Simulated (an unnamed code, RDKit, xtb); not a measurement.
# C3H11NSSi2: which of the isomers drawn lies lowest?, part 2 of 2

A sample of isomers of C3H11NSSi2 is drawn. Aim: find which of them has the lowest free energy at 298.15 K, then its properties. The sample is small against all isomers, and the most stable one of this formula need not be in it.

xtb, the unnamed code and PySCF; isolated molecules.

### Step 9. The final energy

Each finalist gets a single point at CCSD(T)/def2-SVP + MP2/def2-TZVPP - MP2/def2-SVP.

c908a, CCSD(T)/def2-SVP:

Contents of input.yaml:

```yaml
crystal:
  periodic: [false, false, false]
  atoms:
    - symbol: C
      position_ang: [-2.922881, 0.207542, -0.606927]
    - symbol: C
      position_ang: [0.131174, 0.204607, -1.266254]
    - symbol: C
      position_ang: [0.453339, -1.305735, -1.332832]
    - symbol: "N"
      position_ang: [1.010000, -1.863493, -0.101149]
    - symbol: S
      position_ang: [-0.785412, -0.081755, 1.964280]
    - symbol: Si
      position_ang: [-1.208421, 0.727807, -0.017089]
    - symbol: Si
      position_ang: [0.045174, -1.996544, 1.337034]
    - symbol: H
      position_ang: [-3.687463, 0.503885, 0.128455]
    - symbol: H
      position_ang: [-2.993601, -0.883661, -0.742398]
    - symbol: H
      position_ang: [-3.165558, 0.689859, -1.569218]
    - symbol: H
      position_ang: [-1.170787, 2.209969, 0.146666]
    - symbol: H
      position_ang: [-0.201817, 0.557610, -2.260632]
    - symbol: H
      position_ang: [1.054045, 0.766230, -1.035094]
    - symbol: H
      position_ang: [-0.462608, -1.871715, -1.583599]
    - symbol: H
      position_ang: [1.154088, -1.500580, -2.163355]
    - symbol: H
      position_ang: [1.976903, -1.582635, 0.049708]
    - symbol: H
      position_ang: [0.906779, -2.481541, 2.446711]
    - symbol: H
      position_ang: [-1.066913, -2.949455, 1.062207]
basis:
  gaussian: {orbitals: def2-SVP}
correlation: {method: ccsd_t, frozen_orbitals: {H: 0, S: 5, "N": 1, C: 1, Si: 5}}
```

Run with:

```sh
dft run input.yaml --threads 4 --pin off --max-ram 7830MiB --events-out events.jsonl --progress --plain --runs-dir runs
```

The program printed, shortened:

```text
Warning: RAYON_NUM_THREADS=4 ignored (pool sized by the plan → 4); use --threads N
Functional definition: HF
  name "HF"
[...]
1645 factors; integrals over basis functions are off by at most 1.2e-3 eV
[...]
mean field -31279.96705015 eV, -1149.5175867697 hartree, gradient 2.5e-6 eV, S^2 0.000000; 0 other end points of the search recorded, 0 dependent functions left out
19 core orbitals not correlated: weight in the atoms' cores, before any rotation towards them, 1.000 or more for the frozen orbitals, at most 0.000 for the correlated occupied ones
reference -31279.96705015 eV, -1149.5175867697 hartree; 21, 21 occupied and 125, 125 virtual orbitals, 1645 factors
second order -24.89572707 eV of doubles, -0.00000000 eV of singles
cycle   1  -26.41384877 eV  change    -1.5e0 eV  update   1.1e-1
[...]
cycle   9  -27.25235650 eV  change   -1.9e-6 eV  update   2.0e-5
perturbative correction -0.86507987 eV, -0.0317910988 hartree
Total energy: -31308.08448651 eV, -1150.5508834976 hartree
```

Run time: 53 s. Hardware: 4 threads of Arm Neoverse V1, shared host; peak memory 1.6 GiB.

### Step 10. c908a at MP2/def2-TZVPP

Edit input.yaml of step 9 so:

```diff
@@ -40,3 +40,7 @@
 basis:
-  gaussian: {orbitals: def2-SVP}
-correlation: {method: ccsd_t, frozen_orbitals: {H: 0, S: 5, "N": 1, C: 1, Si: 5}}
+  gaussian:
+    orbitals: def2-TZVPP
+total_charge: 0
+correlation:
+  method: mp2
+  frozen_orbitals: {H: 0, S: 5, "N": 1, C: 1, Si: 5}
```

Run with:

```sh
dft run input.yaml --threads 4 --pin off --max-ram 7830MiB --events-out events.jsonl --progress --plain --runs-dir runs
```

The program printed:

```text
Warning: RAYON_NUM_THREADS=4 ignored (pool sized by the plan → 4); use --threads N
[... 2 set-up lines as earlier in the session ...]
  exchange = exact_x
  correlation = 0
2325 factors; integrals over basis functions are off by at most 1.1e-3 eV
mean field evaluation 1: about -31288.7074 eV, gradient 4.5e1 eV
mean field evaluation 2: about -31289.1351 eV, gradient 4.5e1 eV
mean field evaluation 4: about -31294.5683 eV, gradient 5.4e0 eV
mean field evaluation 8: about -31294.6740 eV, gradient 3.0e-1 eV
mean field evaluation 16: about -31294.6742 eV, gradient 2.4e-6 eV
mean field -31294.67424641 eV, -1150.0580662636 hartree, gradient 2.4e-6 eV, S^2 0.000000; 0 other end points of the search recorded, 0 dependent functions left out
19 core orbitals not correlated: weight in the atoms' cores, before any rotation towards them, 1.000 or more for the frozen orbitals, at most 0.000 for the correlated occupied ones
reference -31294.67424641 eV, -1150.0580662636 hartree; 21, 21 occupied and 364, 364 virtual orbitals, 2325 factors
second order -31.27620544 eV of doubles, -0.00000000 eV of singles
Total energy: -31325.95045186 eV, -1151.2074456138 hartree
```

Run time: 16 s. Hardware: 4 threads of Arm Neoverse V1, shared host; peak memory 1.8 GiB.

### Step 11. c163d at CCSD(T)/def2-SVP

Contents of input.yaml:

```yaml
crystal:
  periodic: [false, false, false]
  atoms:
    - {symbol: C, position_ang: [0.795013, 2.072857, 1.410603]}
    - {symbol: C, position_ang: [1.323081, 0.909483, 1.000551]}
    - {symbol: C, position_ang: [2.632173, 0.379577, 1.542032]}
    - {symbol: N, position_ang: [-4.358602, 0.436241, 0.458753]}
    - {symbol: S, position_ang: [-1.428516, 0.671254, -0.969772]}
    - {symbol: Si, position_ang: [0.460800, -0.146970, -0.306590]}
    - {symbol: Si, position_ang: [-2.810005, -0.323317, 0.407507]}
    - {symbol: H, position_ang: [1.294714, 2.695405, 2.163967]}
    - {symbol: H, position_ang: [-0.151584, 2.447587, 1.009005]}
    - {symbol: H, position_ang: [2.498872, -0.603713, 2.026806]}
    - {symbol: H, position_ang: [3.073042, 1.066004, 2.282904]}
    - {symbol: H, position_ang: [3.372147, 0.230887, 0.735652]}
    - {symbol: H, position_ang: [0.247965, -1.524355, 0.237697]}
    - {symbol: H, position_ang: [1.332332, -0.265281, -1.511846]}
    - {symbol: H, position_ang: [-3.022252, -1.723541, -0.048734]}
    - {symbol: H, position_ang: [-2.206078, -0.291976, 1.767518]}
    - {symbol: H, position_ang: [-5.007202, 0.297705, -0.311239]}
    - {symbol: H, position_ang: [-4.450042, 1.375574, 0.835999]}
basis:
  gaussian:
    orbitals: def2-SVP
correlation:
  method: ccsd_t
  frozen_orbitals: {H: 0, S: 5, "N": 1, C: 1, Si: 5}
```

Run with:

```sh
dft run input.yaml --threads 4 --pin off --max-ram 7830MiB --events-out events.jsonl --progress --plain --runs-dir runs
```

The program printed, shortened:

```text
Warning: RAYON_NUM_THREADS=4 ignored (pool sized by the plan → 4); use --threads N
[... 2 set-up lines as earlier in the session ...]
[...]
1644 factors; integrals over basis functions are off by at most 1.2e-3 eV
[...]
mean field -31279.14554718 eV, -1149.4873970925 hartree, gradient 1.7e-6 eV, S^2 0.000000; 0 other end points of the search recorded, 0 dependent functions left out
19 core orbitals not correlated: weight in the atoms' cores, before any rotation towards them, 1.000 or more for the frozen orbitals, at most 0.000 for the correlated occupied ones
reference -31279.14554718 eV, -1149.4873970925 hartree; 21, 21 occupied and 125, 125 virtual orbitals, 1644 factors
second order -24.68437032 eV of doubles, -0.00000000 eV of singles
cycle   1  -26.22874430 eV  change    -1.5e0 eV  update   1.2e-1
[...]
cycle   9  -27.12566406 eV  change   -4.8e-6 eV  update   2.2e-5
perturbative correction -0.87553015 eV, -0.0321751395 hartree
Total energy: -31307.14674139 eV, -1150.5164219997 hartree
```

It took 53 s on 4 threads of Arm Neoverse V1, shared host; peak memory 1.6 GiB.

### Step 12. The ranking

Energies in kcal/mol from c908a; G adds the thermal terms to the CCSD(T)/def2-SVP + MP2/def2-TZVPP - MP2/def2-SVP energy. The columns left of the relaxed level are at the tight-binding geometries.

```csv
label,SMILES,spin,GFN2-xTB,HF/STO-3G,r2SCAN-D4/def2-SVP,B3LYP/def2-SVP,HF/def2-SVP,MP2/def2-SVP,CCSD(T)/def2-SVP + MP2/def2-TZVPP - MP2/def2-SVP,G,share at equilibrium,T1
c908a,C[Si@@H]1CCN[SiH2]S1,singlet,0.0,0.0,0.0,0.0,0.0,0.0,0.0,0.0,100.0 %,0.010
c163d,C=C(C)[SiH2]S[SiH2]N,singlet,20.8,58.0,29.0,20.7,18.9,23.8,21.0,15.2,< 0.1 %,0.011
c419c,CS[Si@@H]1C[SiH2]CN1,singlet,28.7,16.3,24.0,21.8,24.3,24.3,22.6,20.4,< 0.1 %,0.011
```

Lowest found: c908a, `C[Si@@H]1CCN[SiH2]S1`, a singlet. Some bond lengths: C2–C3 1.546 Å, C3–N4 1.462 Å, C1–Si6 1.886 Å, C2–Si6 1.905 Å, S5–Si6 2.182 Å, N4–Si7 1.737 Å, S5–Si7 2.179 Å, C1–H8 1.101 Å, C1–H9 1.102 Å, C1–H10 1.103 Å, Si6–H11 1.492 Å, C2–H12 1.106 Å, C2–H13 1.105 Å, C3–H14 1.106 Å, C3–H15 1.104 Å, N4–H16 1.018 Å. Some angles: C2–C3–N4 114.6°, C3–C2–Si6 116.3°, C3–N4–Si7 121.0°, C1–Si6–C2 111.0°, C1–Si6–S5 111.0°, C2–Si6–S5 110.9°, Si6–S5–Si7 98.0°, N4–Si7–S5 112.5°, C2–C3–H14 109.7°, C2–C3–H15 109.7°.

```xyz
18

C    -2.9229    0.2075   -0.6069
C     0.1312    0.2046   -1.2663
C     0.4533   -1.3057   -1.3328
N     1.0100   -1.8635   -0.1011
S    -0.7854   -0.0818    1.9643
Si   -1.2084    0.7278   -0.0171
Si    0.0452   -1.9965    1.3370
H    -3.6875    0.5039    0.1285
H    -2.9936   -0.8837   -0.7424
H    -3.1656    0.6899   -1.5692
H    -1.1708    2.2100    0.1467
H    -0.2018    0.5576   -2.2606
H     1.0540    0.7662   -1.0351
H    -0.4626   -1.8717   -1.5836
H     1.1541   -1.5006   -2.1634
H     1.9769   -1.5826    0.0497
H     0.9068   -2.4815    2.4467
H    -1.0669   -2.9495    1.0622
```

### Step 13. Results

The summary covers parts 1 to 2.

```
                                 quantity                                                                     value
                   lowest structure found                                             C[Si@@H]1CCN[SiH2]S1, singlet
                            next finalist                  C=C(C)[SiH2]S[SiH2]N, singlet, 15.2 kcal/mol higher in G
share at equilibrium, among the finalists                                                                   100.0 %
                                   funnel  54 starts, 52 minima at GFN2-xTB, 18 screening runs, 3 relaxed, 3 ranked
```

In words: The search ends on `C[Si@@H]1CCN[SiH2]S1`. Among the finalists first place is clear (15.2 kcal/mol); structures outside the list aren't covered. GFN2-xTB, HF/STO-3G, r2SCAN-D4/def2-SVP, B3LYP/def2-SVP, HF/def2-SVP and MP2/def2-SVP already put its bonding pattern lowest among the structures in one piece. 12 minima inside the window were never screened. Lowest found is not proven lowest: the search is finite, and each finalist counts with one conformer. Only 14 drawn patterns were tried, so whole families of isomers are missing, and the result ranks this sample alone.
